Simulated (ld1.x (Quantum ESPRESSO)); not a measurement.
**Rubidium: generating and testing a PAW potential**

Task: generate the file, and judge it by its errors in other configurations, its logarithmic derivatives, its ghosts and its cutoff.

The numbers are computed with ld1.x (Quantum ESPRESSO) 7.5 (LDA (PW92), scalar-relativistic, spin-unpolarised reference atom).

## 1. Settings

The settings as typed:

```json
{
  "element": "rubidium (Rb, Z = 37)",
  "type": "PAW",
  "frozen core": "[Ar] 3d10",
  "valence charge": "9",
  "reference configuration": "4s2 4p6 5s1 5p0",
  "partial waves": "4s (bound): rcut 2.05, rcutus 2.55 bohr; 5s (bound): rcut 2.05, rcutus 2.55 bohr; 4p (bound): rcut 2.35, rcutus 2.75 bohr; 5p (bound, empty): rcut 2.35, rcutus 2.75 bohr; 4d channel at -0.15 Ry: rcut 2.15, rcutus 2.40 bohr; 4d channel at 0.3 Ry: rcut 2.15, rcutus 2.40 bohr; 4f channel at 0.05 Ry: rcut 2.60, rcutus 2.85 bohr; 4f channel at 2.2 Ry: rcut 2.60, rcutus 2.85 bohr",
  "local potential": "all-electron potential smoothed inside 2.30 bohr (lloc = -1)",
  "core correction": "Bessel-smoothed model core inside 2.10 bohr",
  "augmentation charge": "PSQ, inside the norm-conserving radii"
}
```

The outer shells as boxes (Hund's rule for the drawing; the calculation is spin-unpolarised):

```
[Ar] core
3d [↑↓][↑↓][↑↓][↑↓][↑↓]
4s [↑↓]
4p [↑↓][↑↓][↑↓]
5s [↑ ]
5p [  ][  ][  ]
```

## 2. The generation run

Input file Rb.in:

```
 &input
   title='Rb', zed=37., rel=1, dft='PW', iswitch=3,
   config='[Kr] 4d-2 4f-2 5s1 5p0',
   nld=4, rlderiv=3.10, eminld=-4.0, emaxld=5.0, deld=0.02
 /
 &inputp
   pseudotype=3, lpaw=.true., tm=.true., lloc=-1, rcloc=2.30,
   nlcc=.true., new_core_ps=.true., rcore=2.10,
   which_augfun='PSQ', rmatch_augfun_nc=.true.,
   file_pseudopw='Rb.UPF', file_wfcaegen='ae.wfc', file_wfcncgen='nc.wfc', file_beta='beta', file_chi='chi', file_wfcusgen='us.wfc'
 /
8
4S  1  0   2.00   0.00  2.05  2.55  0.0
5S  2  0   1.00   0.00  2.05  2.55  0.0
4P  2  1   6.00   0.00  2.35  2.75  0.0
5P  3  1   0.00   0.00  2.35  2.75  0.0
4D  3  2  -2.00  -0.15  2.15  2.40  0.0
4D  3  2  -2.00   0.30  2.15  2.40  0.0
4F  4  3  -2.00   0.05  2.60  2.85  0.0
4F  4  3  -2.00   2.20  2.60  2.85  0.0
 &test
   configts(1)='4s2 4p6 5s1 5p0'
 /
```

Launch:

```sh
$ ld1.x < Rb.in > Rb.out
```

Output in Rb.out (without the banner and most projector matrices):

```text
     Program LD1 v.7.5
     --------------------------- All-electron run ----------------------------

     Rb
     scalar relativistic calculation

     atomic number is 37.00
     dft =PW   lsd =0 sic =0 latt =0  beta=0.20 tr2=1.0E-14
     Exchange-correlation= PW
                           (   1   4   0   0   0   0   0)
     mesh =1219 r(mesh) = 100.89517 a.u. xmin = -7.00 dx = 0.01250
     1 Ry =  13.60569312 eV, c = 137.03599908

     n l     nl                  e(Ry)          e(Ha)          e(eV)
     1 0     1S 1( 2.00)     -1103.2207      -551.6104    -15010.0827
     2 0     2S 1( 2.00)      -147.3996       -73.6998     -2005.4732
     2 1     2P 1( 6.00)      -130.7865       -65.3933     -1779.4412
     3 0     3S 1( 2.00)       -21.8287       -10.9144      -296.9950
     3 1     3P 1( 6.00)       -16.5016        -8.2508      -224.5155
     4 0     4S 1( 2.00)        -2.3498        -1.1749       -31.9704
     4 1     4P 1( 6.00)        -1.1784        -0.5892       -16.0328
     3 2     3D 1(10.00)        -7.6593        -3.8296      -104.2099
     5 0     5S 1( 1.00)        -0.1737        -0.0868        -2.3629
     5 1     5P 1( 0.00)        -0.0577        -0.0288        -0.7849

     final scf error:  7.6E-15 reached in  29 iterations

     Etot =   -5955.291706 Ry,   -2977.645853 Ha,  -81025.871407 eV

     Ekin =    6097.194899 Ry,    3048.597450 Ha,   82956.562707 eV
     Encl =  -14359.603921 Ry,   -7179.801961 Ha, -195372.364319 eV
     Eh   =    2501.242614 Ry,    1250.621307 Ha,   34031.139432 eV
     Exc  =    -194.125298 Ry,     -97.062649 Ha,   -2641.209227 eV

     normalization and overlap integrals

     s(1S/1S) =  1.000000  <r> =   0.0403  <r2> =    0.0022  r(max) =   0.0264
     s(2S/2S) =  1.000000  <r> =   0.1781  <r2> =    0.0374  r(max) =   0.1498
     s(2P/2P) =  1.000000  <r> =   0.1552  <r2> =    0.0295  r(max) =   0.1196
     s(3S/3S) =  1.000000  <r> =   0.5116  <r2> =    0.3008  r(max) =   0.4500
     s(3P/3P) =  1.000000  <r> =   0.5195  <r2> =    0.3156  r(max) =   0.4444
     s(4S/4S) =  1.000000  <r> =   1.4529  <r2> =    2.4118  r(max) =   1.2543
     s(4P/4P) =  1.000000  <r> =   1.7281  <r2> =    3.4777  r(max) =   1.4213
     s(3D/3D) =  1.000000  <r> =   0.5257  <r2> =    0.3388  r(max) =   0.3922
     s(5S/5S) =  1.000000  <r> =   5.1182  <r2> =   30.1227  r(max) =   4.2168
     s(5P/5P) =  1.000000  <r> =   7.3710  <r2> =   62.7581  r(max) =   6.1354

     ------------------------ End of All-electron run ------------------------

     --------------------- Generating PAW atomic setup --------------------

      Generating local potential from pseudized AE potential:
      Matching radius rcloc =   2.3000

      Local pseudo, rcloc= 2.314 Estimated cut-off energy=     4.62 Ry

      Computing core charge for nlcc:

       r > 2.12 : true rho core
      Core charge pseudized with two Bessel functions
      Integrated core pseudo-charge :   0.17
      Wfc-us  4S rcutus= 2.558  Estimated cut-off energy=     8.45 Ry
      Wfc-us  5S rcutus= 2.558  Estimated cut-off energy=    17.33 Ry
      Wfc-us  4P rcutus= 2.757  Estimated cut-off energy=    11.07 Ry
      Wfc-us  5P rcutus= 2.757  Estimated cut-off energy=    20.48 Ry
      Wfc-us  4D rcutus= 2.373  Estimated cut-off energy=    19.06 Ry
      Wfc-us  4D rcutus= 2.373  Estimated cut-off energy=    19.86 Ry
      Wfc-us  4F rcutus= 2.827  Estimated cut-off energy=    17.46 Ry
      Wfc-us  4F rcutus= 2.827  Estimated cut-off energy=    20.50 Ry

     Required augmentation: PSQ   radius:    2.850000

     Q pseudized with Bessel functions
     Expected ecutrho=     165.0962 due to l1=  1   l2=  3

     Estimated PAW energy = -232.622560 Ryd

     The PAW screened D coefficients
     1.09754     1.06424     0.00000     0.00000     0.00000     0.00000
     0.00000     0.00000
     1.06424     0.46988     0.00000     0.00000     0.00000     0.00000
     0.00000     0.00000
     0.00000     0.00000    -0.40934     0.06994     0.00000     0.00000
     0.00000     0.00000
     0.00000     0.00000     0.06994    -0.00426     0.00000     0.00000
     0.00000     0.00000
     0.00000     0.00000     0.00000     0.00000    -0.03875    -0.04276
     0.00000     0.00000
     0.00000     0.00000     0.00000     0.00000    -0.04276    -0.04543
     0.00000     0.00000
     0.00000     0.00000     0.00000     0.00000     0.00000     0.00000
    -0.01039    -0.02111
     0.00000     0.00000     0.00000     0.00000     0.00000     0.00000
    -0.02111     0.01424

     The PAW descreened D coefficients (US)
     0.31489    -0.17795     0.00000     0.00000     0.00000     0.00000
     0.00000     0.00000
    -0.17795    -0.44542     0.00000     0.00000     0.00000     0.00000
     0.00000     0.00000
     0.00000     0.00000     0.69761    -0.05009     0.00000     0.00000
     0.00000     0.00000
     0.00000     0.00000    -0.05009    -0.21740     0.00000     0.00000
     0.00000     0.00000
     0.00000     0.00000     0.00000     0.00000     0.06428     0.07173
     0.00000     0.00000
     0.00000     0.00000     0.00000     0.00000     0.07173     0.08376
     0.00000     0.00000
     0.00000     0.00000     0.00000     0.00000     0.00000     0.00000
     0.08424     0.07978
     0.00000     0.00000     0.00000     0.00000     0.00000     0.00000
     0.07978     0.20246

     ------------------- End of pseudopotential generation -------------------

     [... the all-electron block is printed once more ...]


     Computing logarithmic derivative in   3.10450
     Computing logarithmic derivative in   3.10450
     Computing the partial wave expansion
     R is outside the sphere for l=    0 j= 0.00
     R is outside the sphere for l=    0 j= 0.00
     R is outside the sphere for l=    1 j= 0.00
     R is outside the sphere for l=    1 j= 0.00
     R is outside the sphere for l=    2 j= 0.00
     R is outside the sphere for l=    2 j= 0.00
     R is outside the sphere for l=    3 j= 0.00
     R is outside the sphere for l=    3 j= 0.00

     ---------------------- Testing the pseudopotential ----------------------

     Rb
     scalar relativistic calculation

     atomic number is 37.00   valence charge is  9.00
     dft = SLA  PW   NOGX NOGC   lsd =0 sic =0 latt =0  beta=0.20 tr2=1.0E-14
     mesh =1219 r(mesh) = 100.89517 xmin = -7.00 dx = 0.01250

     n l     nl             e AE (Ry)        e PS (Ry)    De AE-PS (Ry)
     1 0     4S   1( 2.00)       -2.34978       -2.34977       -0.00001
     2 1     4P   1( 6.00)       -1.17839       -1.17838       -0.00001
     2 0     5S   1( 1.00)       -0.17367       -0.17367       -0.00000
     3 1     5P   1( 0.00)       -0.05769       -0.05769       -0.00000

     eps = 2.0E-16  iter =  4

     Etot =   -5955.291706 Ry,   -2977.645853 Ha,  -81025.871407 eV
     Etotps =  -232.622558 Ry,    -116.311279 Ha,   -3164.991132 eV

     Ekin =      76.627673 Ry,      38.313837 Ha,    1042.572604 eV
     Encl =    -153.823786 Ry,     -76.911893 Ha,   -2092.879222 eV
     Ehrt =      38.698882 Ry,      19.349441 Ha,     526.525106 eV
     Ecxc =    -194.125327 Ry,     -97.062663 Ha,   -2641.209621 eV
     (Ecc =      -0.068680 Ry,      -0.034340 Ha,      -0.934433 eV)

     ---------------------- End of pseudopotential test ----------------------
```

Run time: 3.9 s. Hardware: 1 thread of Neoverse-V1, shared host. This counts the later configuration tests of the new file too.

All-electron and pseudo partial waves u(r) = r·R(r), from the program's wave files:

| r (bohr) | 5s AE | 5s PS |
| --- | --- | --- |
| 0.143 | 0.0701 | 0.1364 |
| 0.285 | -0.0842 | 0.2603 |
| 0.428 | -0.1136 | 0.3631 |
| 0.570 | -0.0272 | 0.4356 |
| 0.713 | 0.0805 | 0.4745 |
| 0.855 | 0.1608 | 0.4787 |
| 0.998 | 0.2023 | 0.4508 |
| 1.140 | 0.2077 | 0.3969 |
| 1.283 | 0.1853 | 0.3236 |
| 1.425 | 0.1440 | 0.2398 |
| 1.568 | 0.0908 | 0.1518 |
| 1.710 | 0.0321 | 0.0670 |
| 1.853 | -0.0288 | -0.0119 |
| 1.995 | -0.0881 | -0.0818 |
| 2.138 | -0.1449 | -0.1434 |
| 2.280 | -0.1971 | -0.1971 |
| 2.423 | -0.2450 | -0.2450 |
| 2.565 | -0.2875 | -0.2875 |
| 2.708 | -0.3253 | -0.3253 |
| 2.850 | -0.3579 | -0.3579 |
| 2.992 | -0.3860 | -0.3860 |
| 3.135 | -0.4099 | -0.4099 |
| 3.278 | -0.4297 | -0.4297 |
| 3.420 | -0.4458 | -0.4458 |
| 3.563 | -0.4587 | -0.4587 |
| 3.705 | -0.4684 | -0.4684 |

## 3. Configuration tests

Input file Rb.test.in:

```
 &input
   title='Rb', zed=37., rel=1, dft='PW', iswitch=2,
   config='[Kr] 4d-2 4f-2 5s1 5p0'
 /
 &test
   file_pseudo='Rb.UPF', nconf=8,
   configts(1)='4s2 4p6 5s1 5p0',
   configts(2)='4s2 4p6 5s0 5p0',
   configts(3)='4s2 4p6 5s0.5 5p0',
   configts(4)='4s2 4p6 5s0 5p1',
   configts(5)='4s2 4p5 5s1 5p0',
   configts(6)='4s1 4p6 5s1 5p0',
   configts(7)='4s2 4p6 5s1 5p0', lsdts(7)=1,
   configts(8)='4s2 4p6 5s0.5 5p0', lsdts(8)=1
 /
```

Launch:

```sh
$ ld1.x < Rb.test.in > Rb.test.out
```

Rb.test.out, the pseudopotential blocks, each with the warnings that came before it:

```text
     ---------------------- Testing the pseudopotential ----------------------

     Rb
     scalar relativistic calculation

     atomic number is 37.00   valence charge is  9.00
     dft =SLA  PW   NOGX NOGC   lsd =0 sic =0 latt =0  beta=0.20 tr2=1.0E-14
     mesh =1219 r(mesh) = 100.89517 xmin = -7.00 dx = 0.01250

     n l     nl             e AE (Ry)        e PS (Ry)    De AE-PS (Ry)
     1 0     4S   1( 2.00)       -2.34978       -2.34977       -0.00001
     2 1     4P   1( 6.00)       -1.17839       -1.17838       -0.00001
     2 0     5S   1( 1.00)       -0.17367       -0.17367       -0.00000
     3 1     5P   1( 0.00)       -0.05769       -0.05769       -0.00000

     eps = 2.0E-16  iter =  4

     Etot =   -5955.291706 Ry,   -2977.645853 Ha,  -81025.871407 eV
     Etotps =  -232.622558 Ry,    -116.311279 Ha,   -3164.991132 eV

     Ekin =      76.627673 Ry,      38.313837 Ha,    1042.572604 eV
     Encl =    -153.823786 Ry,     -76.911893 Ha,   -2092.879222 eV
     Ehrt =      38.698882 Ry,      19.349441 Ha,     526.525106 eV
     Ecxc =    -194.125327 Ry,     -97.062663 Ha,   -2641.209621 eV
     (Ecc =      -0.068680 Ry,      -0.034340 Ha,      -0.934433 eV)

     ---------------------- End of pseudopotential test ----------------------

     ---------------------- Testing the pseudopotential ----------------------

     Rb
     [...]
     n l     nl             e AE (Ry)        e PS (Ry)    De AE-PS (Ry)
     1 0     4S   1( 2.00)       -2.77727       -2.78028        0.00301
     2 1     4P   1( 6.00)       -1.60170       -1.60412        0.00243
     2 0     5S   1( 0.00)       -0.44222       -0.44248        0.00026
     3 1     5P   1( 0.00)       -0.25721       -0.27806        0.02085  !

     eps = 9.4E-15  iter = 13

     Etot =   -5954.977558 Ry,   -2977.488779 Ha,  -81021.597213 eV
     Etotps =  -232.308320 Ry,    -116.154160 Ha,   -3160.715707 eV
     dEtot_ae =       0.314147 Ry
     dEtot_ps =       0.314238 Ry,   Delta E=      -0.000090 Ry

     [...]
     ---------------------- End of pseudopotential test ----------------------

     ---------------------- Testing the pseudopotential ----------------------

     Rb
     [...]
     n l     nl             e AE (Ry)        e PS (Ry)    De AE-PS (Ry)
     1 0     4S   1( 2.00)       -2.54979       -2.55083        0.00104
     2 1     4P   1( 6.00)       -1.37690       -1.37773        0.00083
     2 0     5S   1( 0.50)       -0.31521       -0.31526        0.00005
     3 1     5P   1( 0.00)       -0.17059       -0.17293        0.00235

     eps = 3.1E-15  iter = 13

     Etot =   -5955.169869 Ry,   -2977.584934 Ha,  -81024.213730 eV
     Etotps =  -232.500707 Ry,    -116.250354 Ha,   -3163.333275 eV
     dEtot_ae =       0.121837 Ry
     dEtot_ps =       0.121850 Ry,   Delta E=      -0.000013 Ry

     [...]
     ---------------------- End of pseudopotential test ----------------------

     ---------------------- Testing the pseudopotential ----------------------

     Rb
     [...]
     n l     nl             e AE (Ry)        e PS (Ry)    De AE-PS (Ry)
     1 0     4S   1( 2.00)       -2.45765       -2.44331       -0.01434  !
     2 1     4P   1( 6.00)       -1.28384       -1.27114       -0.01270  !
     2 0     5S   1( 0.00)       -0.22379       -0.22003       -0.00377
     3 1     5P   1( 1.00)       -0.10070       -0.09939       -0.00130

     eps = 9.1E-15  iter = 13

     Etot =   -5955.172783 Ry,   -2977.586392 Ha,  -81024.253382 eV
     Etotps =  -232.504516 Ry,    -116.252258 Ha,   -3163.385089 eV
     dEtot_ae =       0.118923 Ry
     dEtot_ps =       0.118042 Ry,   Delta E=       0.000881 Ry

     [...]
     ---------------------- End of pseudopotential test ----------------------

     Warning: n=1, l=0 expected 0 nodes, found 1
     ---------------------- Testing the pseudopotential ----------------------

     Rb
     [...]
     n l     nl             e AE (Ry)        e PS (Ry)    De AE-PS (Ry)
     1 0     4S   1( 2.00)       -3.18022       -3.22251        0.04229  !
     2 1     4P   1( 5.00)       -1.96518       -1.99620        0.03102  !
     2 0     5S   1( 1.00)       -0.60940       -0.61273        0.00333
     3 1     5P   1( 0.00)       -0.39817       -0.51763        0.11945  !

     eps = 5.1E-15  iter = 24

     Etot =   -5953.730591 Ry,   -2976.865295 Ha,  -81004.631358 eV
     Etotps =  -231.044775 Ry,    -115.522388 Ha,   -3143.524311 eV
     dEtot_ae =       1.561115 Ry
     dEtot_ps =       1.577782 Ry,   Delta E=      -0.016667 Ry

     [...]
     ---------------------- End of pseudopotential test ----------------------

     Warning: n=3, l=1 expected 1 nodes, found 2
     ---------------------- Testing the pseudopotential ----------------------

     Rb
     [...]
     n l     nl             e AE (Ry)        e PS (Ry)    De AE-PS (Ry)
     1 0     4S   1( 1.00)       -3.23440       -3.29707        0.06267  !
     2 1     4P   1( 6.00)       -2.00916       -2.05462        0.04546  !
     2 0     5S   1( 1.00)       -0.61485       -0.61962        0.00477
     3 1     5P   1( 0.00)       -0.40084       -0.52110        0.12025  !

     eps = 7.6E-15  iter = 24

     Etot =   -5952.510451 Ry,   -2976.255226 Ha,  -80988.030513 eV
     Etotps =  -229.810470 Ry,    -114.905235 Ha,   -3126.730727 eV
     dEtot_ae =       2.781254 Ry
     dEtot_ps =       2.812088 Ry,   Delta E=      -0.030834 Ry

     [...]
     ---------------------- End of pseudopotential test ----------------------

     ---------------------- Testing the pseudopotential ----------------------

     Rb
     [...]
     n l     nl             e AE (Ry)        e PS (Ry)    De AE-PS (Ry)
     1 0     4S   1( 1.00)       -2.34658       -2.34655       -0.00003
     2 1     4P   1( 3.00)       -1.17652       -1.17649       -0.00003
     2 0     5S   1( 1.00)       -0.18716       -0.18714       -0.00002
     3 1     5P   1( 0.00)       -0.06603       -0.06607        0.00004
     1 0     4S   2( 1.00)       -2.34382       -2.34378       -0.00004
     2 1     4P   2( 3.00)       -1.17116       -1.17114       -0.00001
     2 0     5S   2( 0.00)       -0.14601       -0.14605        0.00004
     3 1     5P   2( 0.00)       -0.03748       -0.03753        0.00005

     eps = 7.7E-15  iter = 18

     Etot =   -5955.301295 Ry,   -2977.650648 Ha,  -81026.001878 eV
     Etotps =  -232.632132 Ry,    -116.316066 Ha,   -3165.121404 eV
     dEtot_ae =      -0.009589 Ry
     dEtot_ps =      -0.009575 Ry,   Delta E=      -0.000015 Ry

     [...]
     ---------------------- End of pseudopotential test ----------------------

     ---------------------- Testing the pseudopotential ----------------------

     Rb
     [...]
     n l     nl             e AE (Ry)        e PS (Ry)    De AE-PS (Ry)
     1 0     4S   1( 1.00)       -2.54948       -2.55052        0.00105
     2 1     4P   1( 3.00)       -1.37743       -1.37826        0.00083
     2 0     5S   1( 0.50)       -0.32593       -0.32596        0.00004
     3 1     5P   1( 0.00)       -0.17845       -0.18058        0.00213
     1 0     4S   2( 1.00)       -2.54774       -2.54878        0.00104
     2 1     4P   2( 3.00)       -1.37400       -1.37484        0.00084
     2 0     5S   2( 0.00)       -0.29801       -0.29810        0.00009
     3 1     5P   2( 0.00)       -0.15619       -0.15892        0.00273

     eps = 7.6E-15  iter = 15

     Etot =   -5955.173217 Ry,   -2977.586608 Ha,  -81024.259281 eV
     Etotps =  -232.504050 Ry,    -116.252025 Ha,   -3163.378756 eV
     dEtot_ae =       0.118489 Ry
     dEtot_ps =       0.118508 Ry,   Delta E=      -0.000018 Ry

     [...]
     ---------------------- End of pseudopotential test ----------------------
```

The tests as a table, with energies relative to 4s2 4p6 5s1 5p0. Spin-polarised rows fill open shells by Hund's rule and count from the unpolarised reference. A star marks tests that logged a warning. The frozen-core shift comes from a second all-electron run, not shown, with the core orbitals held at their reference shape; it is that run's ΔE less the relaxed one.

```tsv
valence configuration	charge	ΔE all-electron (eV)	error AE − PS (meV)	frozen-core shift (meV)
4s2 4p6 5s0 5p0	+1	4.274	-1.2	+0.1
4s2 4p6 5s0.5 5p0	+0.5	1.658	-0.2	0.0
4s2 4p6 5s0 5p1	0	1.618	+12	-0.1
4s2 4p5 5s1 5p0 *	+1	21.240	-227	+7.9
4s1 4p6 5s1 5p0 *	+1	37.841	-420	+16
4s2 4p6 5s1 5p0 (spin-polarised)	0	-0.130	-0.2	0.0
4s2 4p6 5s0.5 5p0 (spin-polarised)	+0.5	1.612	-0.2	0.0
```

## 4. Logarithmic derivatives

Taken from the files of the generation run. The phase is arctan(r·u′/u) with u = r·R, unwrapped, with energies in Ry. A pole is an energy at which the radial function vanishes at the test radius. The pseudo phase is shifted by a multiple of π to meet the all-electron one at the reference energy. Levels narrower than the energy grid can be missing from the poles. Left out: p, where the overlap operator is not positive , so their phases aren't trusted. The last column is the largest difference on the grid between −1 and +1 Ry.

| channel | radius (bohr) | reference (Ry) | poles AE | poles PS | window around the reference with phases within 0.05 rad (Ry) | largest difference near zero (rad) |
| --- | --- | --- | --- | --- | --- | --- |
| s | 3.10 | -0.17 | -2.29, 2.54 | -2.29, 2.61 | below 4.5 | 0.004 |
| d | 3.10 | -0.15 | 0.95 | 0.95 | below 2.7 | 0.000 |
| f | 3.10 | 0.05 | 2.83 | 2.84 | below 4.1 | 0.000 |

Phases (rad) along the scan:

| E (Ry) | s AE | s PS | f AE | f PS |
| --- | --- | --- | --- | --- |
| -4.00 | 1.388 | 1.388 | 1.423 | 1.423 |
| -3.52 | 1.369 | 1.369 | 1.415 | 1.415 |
| -3.04 | 1.335 | 1.336 | 1.405 | 1.406 |
| -2.56 | 1.183 | 1.183 | 1.394 | 1.394 |
| -2.08 | -1.723 | -1.723 | 1.380 | 1.380 |
| -1.60 | -1.810 | -1.810 | 1.362 | 1.362 |
| -1.12 | -1.881 | -1.881 | 1.339 | 1.339 |
| -0.64 | -1.993 | -1.993 | 1.305 | 1.305 |
| -0.16 | -2.256 | -2.256 | 1.254 | 1.254 |
| 0.32 | -3.145 | -3.143 | 1.162 | 1.162 |
| 0.80 | -4.173 | -4.170 | 0.948 | 0.949 |
| 1.28 | -4.483 | -4.480 | 0.154 | 0.156 |
| 1.76 | -4.608 | -4.604 | -1.063 | -1.062 |
| 2.24 | -4.680 | -4.674 | -1.408 | -1.408 |
| 2.72 | -4.730 | -4.723 | -1.547 | -1.546 |
| 3.20 | -4.774 | -4.763 | -1.641 | -1.638 |
| 3.68 | -4.820 | -4.802 | -1.743 | -1.730 |
| 4.16 | -4.877 | -4.845 | -1.935 | -1.874 |
| 4.64 | -4.967 | -4.902 | -2.813 | -2.270 |

## 5. Cutoff and ghost test in a Bessel basis

This step uses the generator's waves and projectors in a separate script. Basis: spherical Bessel functions vanishing at 20 bohr, q² up to the cutoff; potential fixed at the reference.

No cutoffs are read. The overlap operator is not positive in p (lowest eigenvalue -182.312), so the test is not defined there. The ghost test is not conclusive.

## 6. Outcome

| quantity | value |
| --- | --- |
| cutoffs | not determined |
| bound ghosts | not determined |
| largest test error (AE − PS), unpolarised tests | -420 meV, for 4s1 4p6 5s1 5p0 (one of 2 tests with a warning) |
| largest phase difference near zero energy, channels read | 0.004 rad |
| lowest eigenvalue of the overlap (Bessel basis) | -182.312 (p) |
| density cutoff estimated by the generator | 165 Ry |

The overlap operator is not positive definite in p, so a plane-wave run would break down once the basis is large enough. By total energies transferability is poor: the largest error is 420 meV on 37.8 eV, for 4s1 4p6 5s1 5p0. Freezing the core alone would shift it much less, so the error comes from the pseudisation. No cutoffs are read. Ghosts could not be judged. Near zero energy the phases of the channels with partial waves that could be evaluated agree within 0.004 rad.
